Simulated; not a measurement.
# Si7C: lattice vibrations and screening, part 2 of 3

The task, for Si7C: find the equilibrium cell, compute its response, relax to small forces and stress and compute the phonons at Γ and, if it has a gap, its response to an electric field.

DFT PBEsol, scalar-relativistic, plane waves, PAW. Earlier steps stand in the parts before. This is a trial structure built by rule; it need not be a known or stable form of this composition.

## (4) Relaxing cell and atoms

Contents of input.yaml:

```yaml
crystal:
  lattice:
    - [5.1615320104, 0.0, 0.0]
    - [0.0, 5.1615320104, 0.0]
    - [0.0, 0.0, 5.1615320104]
  atoms:
    - { symbol: Si, position: [0.2241535282, 0.2241535282, 0.2241535282] }
    - { symbol: Si, position: [0.0, 0.5, 0.5] }
    - { symbol: Si, position: [0.5, 0.5, 0.0] }
    - { symbol: Si, position: [0.5, 0.0, 0.5] }
    - { symbol: Si, position: [0.7758464718, 0.2241535282, 0.7758464718] }
    - { symbol: Si, position: [0.7758464718, 0.7758464718, 0.2241535282] }
    - { symbol: Si, position: [0.2241535282, 0.7758464718, 0.7758464718] }
    - { symbol: C, position: [0.0, 0.0, 0.0] }
basis:
  ecutwfc: 420
kpoints:
  mp_grid: { grid: [8, 8, 8] }
hamiltonian:
  xc: pbesol
scf:
  occupations: { method: gaussian, width: 0.1 }
output:
  forces: true
  stress: true
  eigenvalues: true
relax:
  adjacent_minimum: "off"
  f_tol: 0.005
  max_steps: 80
  cell: { stress_tol: 0.05 }
```

Command:

```sh
> dft run input.yaml --threads 4 --pin off --max-ram 12288MiB --backend cpu --events-out ev --progress --plain --runs-dir out
```

Output:

```text
Warning: RAYON_NUM_THREADS=4 ignored (pool sized by the plan → 4); use --threads N
Engine: dft, x86_64-unknown-linux-gnu
Pseudopotentials: kind: paw
Pseudopotential: Si, paw, valence charge 4, recommended cutoff 420 eV (normal), Si.paw
Pseudopotential: C, paw, valence charge 4, recommended cutoff 420 eV (normal), C.paw
Functional definition: PBEsol
  exchange = pbesol_x
  correlation = pbesol_c
Crystal: 8 atoms, lattice volume = 137.511 Å³
Basis set: ecut = 420 eV, 2721 PW (Γ), exchange–correlation on 72×72×72 points (8 copies of the dense FFT grid, shifted against one another)
Bands: 24, of which v1, the nominal top of the filled ones, is band 16 counted from 1 (15 counted from 0)
Symmetry: 24 space group operations
Space group: P-43m (ITA 215), of the structure as read, at distance tolerance 5.2e-5 Å
k-points: 35 of 512 (time reversal used)
Non-local potential: Si, projectors of the file, l = 0: 2, l = 1: 2, l = 2: 2
Non-local potential: C, projectors of the file, l = 0: 2, l = 1: 2, l = 2: 1
PAW form: soft (Blöchl's): semilocal exchange-correlation on the pseudo side does not see the compensation charge
PAW frozen core: Si, regenerated for the run's functional, and the local potential with it (the file was generated under x = pbe(κ = 0.804, μ = 0.2195149727645171), c = pbe(β = 0.06672455060314922))
PAW frozen core: C, regenerated for the run's functional, and the local potential with it (the file was generated under x = pbe(κ = 0.804, μ = 0.2195149727645171), c = pbe(β = 0.06672455060314922))
PAW one-centre angular grid: Si, 110 points (default); XC on 64 Gauss nodes
PAW one-centre angular grid: C, 110 points (default); XC on 64 Gauss nodes
Initial density: superposition of atomic densities (neutral atoms: chi_scale 0, normalization atom), corrected by the library's trained network
Initial wavefunctions: pseudopotential atomic-orbital guess
Functional: x = pbesol(κ = 0.804, μ = 0.12345679012345678), c = pbesol(β = 0.046)
SCF iter   1: F=—  HF=-4595.808944 eV  |F-HF|=—  |Δ(HF+E_count)|=         —  Δρ=7.13e-3  dr2=1.54e-1  ethr=1.77e-3  ⟨swp⟩=7.6  Hψ=4990  notcnv=0
preconditioner: auto → Kerker (q_TF=auto, 2.140 Å⁻¹)  [metal: Δε(μ)=0.076 eV  Ē_g=8.367 eV  σ=0.100 eV  W_gap=0.41  n_scr=26 (ndim 8)  ℏωp=17.9 eV  f_vac=0.000  D(μ)=0.38/eV (n_scr^D=0)]
SCF iter   2: F=—  HF=-4595.779639 eV  |F-HF|=—  |Δ(HF+E_count)|=   2.93e-2  Δρ=1.85e-3  dr2=1.36e-2  ethr=4.82e-4  ⟨swp⟩=2.1  Hψ=1439  notcnv=0  defer=13
SCF iter   3: F=—  HF=-4595.776907 eV  |F-HF|=—  |Δ(HF+E_count)|=   2.73e-3  Δρ=9.73e-4  dr2=2.93e-3  ethr=4.25e-5  ⟨swp⟩=2.1  Hψ=980  notcnv=0  defer=13
SCF iter   4: F=—  HF=-4595.776124 eV  |F-HF|=—  |Δ(HF+E_count)|=   7.83e-4  Δρ=2.13e-4  dr2=6.15e-5  ethr=9.15e-6  ⟨swp⟩=2.2  Hψ=1071  notcnv=0  defer=13
SCF iter   5: F=—  HF=-4595.776116 eV  |F-HF|=—  |Δ(HF+E_count)|=   7.75e-6  Δρ=5.07e-5  dr2=3.48e-6  ethr=1.92e-7  ⟨swp⟩=2.3  Hψ=1318  notcnv=0  defer=26
SCF iter   6: F=-4595.776117 eV  HF=-4595.776117 eV  |F-HF|=2.20e-8  |Δ(HF+E_count)|=   8.72e-8  Δρ=5.33e-6  dr2=4.87e-8  ethr=3.13e-10  ⟨swp⟩=9.3  Hψ=4832  notcnv=0
SCF 1 converged in 6 iterations: F = -4595.776117 eV  dr2 = 4.87e-8
relax step   1: F+E_penalty+E_count = -4595.77611656 eV  Δ(F+E_penalty+E_count) = +0.000e0 eV  max|allowed force component| = 3.150e-2 eV/Å  Δτ_max = 0.0000 Å  P = -0.108 GPa  Ω = 137.511 Å³  (6 SCF iters, dr2 threshold 1.00e-7 eV, accepted)
Crystal: 8 atoms, lattice volume = 137.426 Å³
Initial density: handed on by an earlier stage of this run
Initial wavefunctions: those handed on with the density
iter 1 solved again at ethr=3.32e-7 eV; its pass at ethr=3.10e-3 eV (dr2=1.06e-4 eV) is discarded
SCF iter   1: F=—  HF=-4595.776506 eV  |F-HF|=—  |Δ(HF+E_count)|=         —  Δρ=2.46e-4  dr2=1.01e-4  ethr=3.32e-7  ⟨swp⟩=2.0  Hψ=4258  notcnv=0
preconditioner: auto → Resta (q_TF=auto, 2.140 Å⁻¹)  ε∞=5.6  [insulator: Δε(μ)=0.112 eV  Ē_g=8.391 eV  σ=0.100 eV  W_gap=0.51  n_scr=26 (ndim 8)  ℏωp=17.9 eV  f_vac=0.000  D(μ)=0.42/eV (n_scr^D=0)  ε∞_Penn≈5.6]
SCF iter   2: F=—  HF=-4595.776488 eV  |F-HF|=—  |Δ(HF+E_count)|=   1.79e-5  Δρ=6.61e-5  dr2=5.26e-6  ethr=3.17e-7  ⟨swp⟩=2.0  Hψ=1316  notcnv=0
SCF iter   3: F=—  HF=-4595.776473 eV  |F-HF|=—  |Δ(HF+E_count)|=   1.47e-5  Δρ=3.54e-5  dr2=1.63e-6  ethr=1.64e-8  ⟨swp⟩=1.0  Hψ=840  notcnv=0
SCF iter   4: F=-4595.776473 eV  HF=-4595.776473 eV  |F-HF|=4.89e-9  |Δ(HF+E_count)|=   2.12e-7  Δρ=3.59e-6  dr2=1.49e-8  ethr=1.94e-10  ⟨swp⟩=3.2  Hψ=3593  notcnv=0
SCF 2 converged in 4 iterations: F = -4595.776473 eV  dr2 = 1.49e-8
relax step   2: F+E_penalty+E_count = -4595.77647327 eV  Δ(F+E_penalty+E_count) = -3.567e-4 eV  max|allowed force component| = 1.304e-2 eV/Å  Δτ_max = 0.0018 Å  P = -0.057 GPa  Ω = 137.426 Å³  energy of the carried Pulay correction = +3.466e-5 eV  (4 SCF iters, dr2 threshold 6.20e-8 eV, accepted)
Crystal: 8 atoms, lattice volume = 137.343 Å³
iter 1 solved again at ethr=1.95e-7 eV; its pass at ethr=3.10e-3 eV (dr2=6.25e-5 eV) is discarded
SCF iter   1: F=—  HF=-4595.776612 eV  |F-HF|=—  |Δ(HF+E_count)|=         —  Δρ=1.89e-4  dr2=5.98e-5  ethr=1.95e-7  ⟨swp⟩=2.0  Hψ=4256  notcnv=0
preconditioner: auto → Resta (q_TF=auto, 2.140 Å⁻¹)  ε∞=5.6  [insulator: Δε(μ)=0.116 eV  Ē_g=8.393 eV  σ=0.100 eV  W_gap=0.53  n_scr=26 (ndim 8)  ℏωp=17.9 eV  f_vac=0.000  D(μ)=0.42/eV (n_scr^D=0)  ε∞_Penn≈5.6]
SCF iter   2: F=—  HF=-4595.776585 eV  |F-HF|=—  |Δ(HF+E_count)|=   2.62e-5  Δρ=5.05e-5  dr2=3.34e-6  ethr=1.87e-7  ⟨swp⟩=2.0  Hψ=1316  notcnv=0
SCF iter   3: F=—  HF=-4595.776581 eV  |F-HF|=—  |Δ(HF+E_count)|=   4.39e-6  Δρ=2.73e-5  dr2=1.04e-6  ethr=1.04e-8  ⟨swp⟩=1.0  Hψ=840  notcnv=0
SCF iter   4: F=-4595.776581 eV  HF=-4595.776581 eV  |F-HF|=3.37e-9  |Δ(HF+E_count)|=   1.45e-7  Δρ=2.93e-6  dr2=8.64e-9  ethr=3.32e-11  ⟨swp⟩=3.6  Hψ=3605  notcnv=0
SCF 3 converged in 4 iterations: F = -4595.776581 eV  dr2 = 8.64e-9
relax step   3: F+E_penalty+E_count = -4595.77658077 eV  Δ(F+E_penalty+E_count) = -1.075e-4 eV  max|allowed force component| = 1.619e-4 eV/Å  Δτ_max = 0.0013 Å  P = -0.002 GPa  Ω = 137.343 Å³  energy of the carried Pulay correction = +6.881e-5 eV  (4 SCF iters, dr2 threshold 1.06e-8 eV, accepted)
Initial wavefunctions: pseudopotential atomic-orbital guess (no wavefunctions were taken with the density)
iter 1 solved again at ethr=1.16e-7 eV; its pass at ethr=3.10e-3 eV (dr2=3.70e-5 eV) is discarded
SCF iter   1: F=—  HF=-4595.776516 eV  |F-HF|=—  |Δ(HF+E_count)|=         —  Δρ=4.28e-6  dr2=1.30e-8  ethr=1.16e-7  ⟨swp⟩=3.0  Hψ=7174  notcnv=0
eigensolver tolerance schedule: the retry pair's looser diagonalisation over-reported the residual by 2855.10 of it (diagonalisation noise at 0.12 of the residual, at the tolerance the schedule requests for it); recorded, not acted on — ethr = c·dr2/N_el stays at c = 1.0e-1
preconditioner: auto → Resta (q_TF=auto, 2.140 Å⁻¹)  ε∞=5.6  [insulator: Δε(μ)=0.115 eV  Ē_g=8.393 eV  σ=0.100 eV  W_gap=0.52  n_scr=26 (ndim 8)  ℏωp=17.9 eV  f_vac=0.000  D(μ)=0.42/eV (n_scr^D=0)  ε∞_Penn≈5.6]
SCF iter   2: F=—  HF=-4595.776498 eV  |F-HF|=—  |Δ(HF+E_count)|=   1.80e-5  Δρ=2.10e-6  dr2=3.36e-9  ethr=4.05e-11  ⟨swp⟩=3.4  Hψ=1884  notcnv=0
SCF iter   3: F=—  HF=-4595.776498 eV  |F-HF|=—  |Δ(HF+E_count)|=   2.35e-9  Δρ=6.35e-7  dr2=4.45e-10  ethr=1.05e-11  ⟨swp⟩=2.0  Hψ=1308  notcnv=0
SCF iter   4: F=-4595.776498 eV  HF=-4595.776498 eV  |F-HF|=1.09e-11  |Δ(HF+E_count)|=  2.98e-10  Δρ=1.75e-7  dr2=4.19e-11  ethr=1.00e-12  ⟨swp⟩=3.7  Hψ=3548  notcnv=0
SCF 4 converged in 4 iterations: F = -4595.776498 eV  dr2 = 4.19e-11
relax step   4: F+E_penalty+E_count = -4595.77649786 eV  Δ(F+E_penalty+E_count) = +8.291e-5 eV  max|allowed force component| = 1.583e-4 eV/Å  Δτ_max = 0.0000 Å  P = -0.003 GPa  Ω = 137.343 Å³  stress off target by 2.57e-3 GPa  SCF on the basis re-selected at this cell (its energy is not comparable with the rows above)  (4 SCF iters)
basis re-selected at this cell: Δ(F+E_penalty+E_count) = +8.291e-5 eV, ΔP = -0.001 GPa vs the last step (what re-selecting the basis moved, of the pressure what is left beyond the Pulay correction that the steps carried, after the strain that the cell walked since its last selection, with what the two solves' SCF thresholds leave and, on support functions, any second-order correction that the steps lacked; it is no measure of the basis error at this ecutwfc). This SCF's stress stands 2.57e-3 GPa from its target on what of the cell is left free (relax.cell.stress_tol is 5.00e-2 GPa) and its largest allowed force component is 1.58e-4 eV/Å (relax.f_tol is 5.00e-3 eV/Å): within both
SCF converged after 4 iterations
Free energy (F): -4595.776498 eV
Harris-Foulkes:  -4595.776498 eV  (|F-HF|=1.09e-11)
Internal energy: -4595.774410 eV  (E = F + TS)
E sigma→0 (E₀):  -4595.775454 eV
Entropy (-TS):   -0.002088 eV (-0.261 meV/atom)
Fermi energy:    7.266618 eV
--- Per-component energies (eV) ---
  E_band       = 51.699295
  E_kinetic    = 373.229889
  E_local      = -295.853429  (includes V_loc(G=0)·N_el)
  E_nonlocal   = 208.592954
  E_hartree    = 89.085979
  E_xc         = -431.704974
  E_vxc        = -388.836380  (∫ρ·V_xc dr)
  E_paw        = -3587.687857  (= ΣΔE_a)
  E_vpaw       = -23.605809  (= ΣTr[D̂ρ^β])
  E_aug_tail   = 0.000049  (compensation charges beyond the density's cutoff)
  E_ewald      = -951.679047
  E_core_change = 0.242025  (= ΣΔE_core)
  E_smearing   = -0.002088  (= −TS)
  E_closure    = 0.000000  (closes the sum)
  Σ components = -4595.776498   (vs F -4595.776498, Δ=0.00e0)
--- Forces (eV/Å), atoms counted from 1 ---
  atom   1  Si     0.00015834     0.00015834     0.00015834
  atom   2  Si    -0.00000000    -0.00000000    -0.00000000
  atom   3  Si     0.00000000    -0.00000000    -0.00000000
  atom   4  Si    -0.00000000    -0.00000000    -0.00000000
  atom   5  Si    -0.00015834     0.00015834    -0.00015834
  atom   6  Si    -0.00015834    -0.00015834     0.00015834
  atom   7  Si     0.00015834    -0.00015834    -0.00015834
  atom   8  C      0.00000000    -0.00000000    -0.00000000
  max |Σ_I F_I| component: 1.32e-16 eV/Å
--- Stress (GPa, compression-positive) ---
       -0.002568       0.000000       0.000000
       -0.000000      -0.002568      -0.000000
        0.000000      -0.000000      -0.002568
  P = ⅓ Tr σ = -0.0026 GPa (-0.026 kbar)
--- Band table (eV; the first three rows and the last of 35) ---
  k-point 0: bands = ["-6.4118", "-3.0383", "-0.9812", "-0.9812", "-0.9812", "-0.6084", "-0.6084", "3.3125", "3.3125", "3.3125", "4.3072", "4.3072", "4.3072", "7.2385", "7.3611", "7.3611", "7.3611", "7.4492", "7.4492", "7.9390", "7.9390", "7.9390", "10.1491", "10.1491"]
  k-point 1: bands = ["-6.3602", "-3.1548", "-1.5238", "-0.9483", "-0.9483", "-0.5685", "0.1648", "3.1658", "3.2110", "3.2110", "4.0039", "4.2605", "4.2605", "6.8757", "7.0899", "7.0899", "7.3969", "7.7010", "7.9314", "8.1582", "8.3203", "8.3203", "9.9478", "10.4887"]
  k-point 2: bands = ["-6.2188", "-3.5004", "-1.8783", "-0.8633", "-0.8633", "-0.4637", "1.1827", "2.8853", "2.9197", "2.9197", "3.4342", "4.2824", "4.2824", "6.0092", "6.5610", "6.5610", "7.5540", "8.2239", "8.8372", "9.0465", "9.2304", "9.2304", "9.5335", "11.2608"]
  k-point 34: bands = ["-5.5048", "-2.6208", "-2.6208", "-2.6208", "-0.6119", "-0.6119", "-0.6119", "0.1122", "4.5186", "4.5186", "4.5186", "6.2642", "6.2642", "6.2642", "6.8886", "6.8886", "6.8902", "9.6626", "9.6626", "9.6626", "10.4818", "10.4818", "10.8937", "10.8937"]
--- Relaxed structure (3 steps of the walk, 3 accepted, 1 SCFs on fresh bases) ---
  F+E_penalty+E_count = -4595.77649786 eV   max|allowed force component| = 1.583e-4 eV/Å   (the final SCF, on the basis selected at the relaxed cell)
  cell:  # Å, volume = 137.3430 Å³
    - [5.159435155953563, 2.5358077601098604e-33, -5.906185162787523e-33]
    - [2.5358077601098604e-33, 5.159435155953563, 5.1358131850326285e-33]
    - [-5.906185162787523e-33, 5.1358131850326285e-33, 5.159435155953563]
  atoms:
    - { symbol: Si, position: [0.22380651899962523, 0.22380651899962523, 0.22380651899962523] }
    - { symbol: Si, position: [7.87703755130913e-21, 0.49999999999999994, 0.49999999999999994] }
    - { symbol: Si, position: [0.49999999999999994, 0.49999999999999994, 1.3128395918849014e-20] }
    - { symbol: Si, position: [0.49999999999999994, -1.002790782874478e-34, 0.49999999999999994] }
    - { symbol: Si, position: [0.7761934810003747, 0.22380651899962523, 0.7761934810003747] }
    - { symbol: Si, position: [0.7761934810003747, 0.7761934810003747, 0.22380651899962523] }
    - { symbol: Si, position: [0.22380651899962523, 0.7761934810003747, 0.7761934810003747] }
    - { symbol: C, position: [7.877037551309366e-21, -6.005084339306469e-35, 1.3128395918849023e-20] }
```

Wall time 12 s (4 threads of Intel Xeon Platinum 8259CL at 2.50GHz (Skylake/Cascade Lake), shared host); peak memory 0.51 GiB.

The steps of the relaxation:

| step | E - E(step 1) (eV/cell) | largest force component (eV/Å) | pressure (GPa) | volume (Å³) |
| --- | --- | --- | --- | --- |
| 1 | 0.0000 | 0.0315 | -0.11 | 137.51 |
| 2 | -0.0004 | 0.0130 | -0.06 | 137.43 |
| 3 | -0.0005 | 0.0002 | 0.00 | 137.34 |
| 4 | -0.0004 | 0.0002 | 0.00 | 137.34 |

Step 1 is the start. Step 4 repeats the geometry before it on a plane-wave basis chosen anew for that cell, so its energy need not be comparable with the rows above.

|  | before | after | change |
| --- | --- | --- | --- |
| a (Å) | 5.162 | 5.159 | 0.0 % |
| b (Å) | 5.162 | 5.159 | 0.0 % |
| c (Å) | 5.162 | 5.159 | 0.0 % |
| volume (Å³/atom) | 17.19 | 17.17 | -0.1 % |
| shortest distance (Å) | 2.004 | 2.000 | -0.2 % |
| space group (0.01 Å) | P-43m | P-43m | same |

The run keeps the 24 symmetry operations of the start, so it could not have lowered the symmetry.

It is a trial structure (swap of Ge by C in Si7Ge), so another structure or a mixture of phases may lie lower.

(Continued in part 3 of 3.)
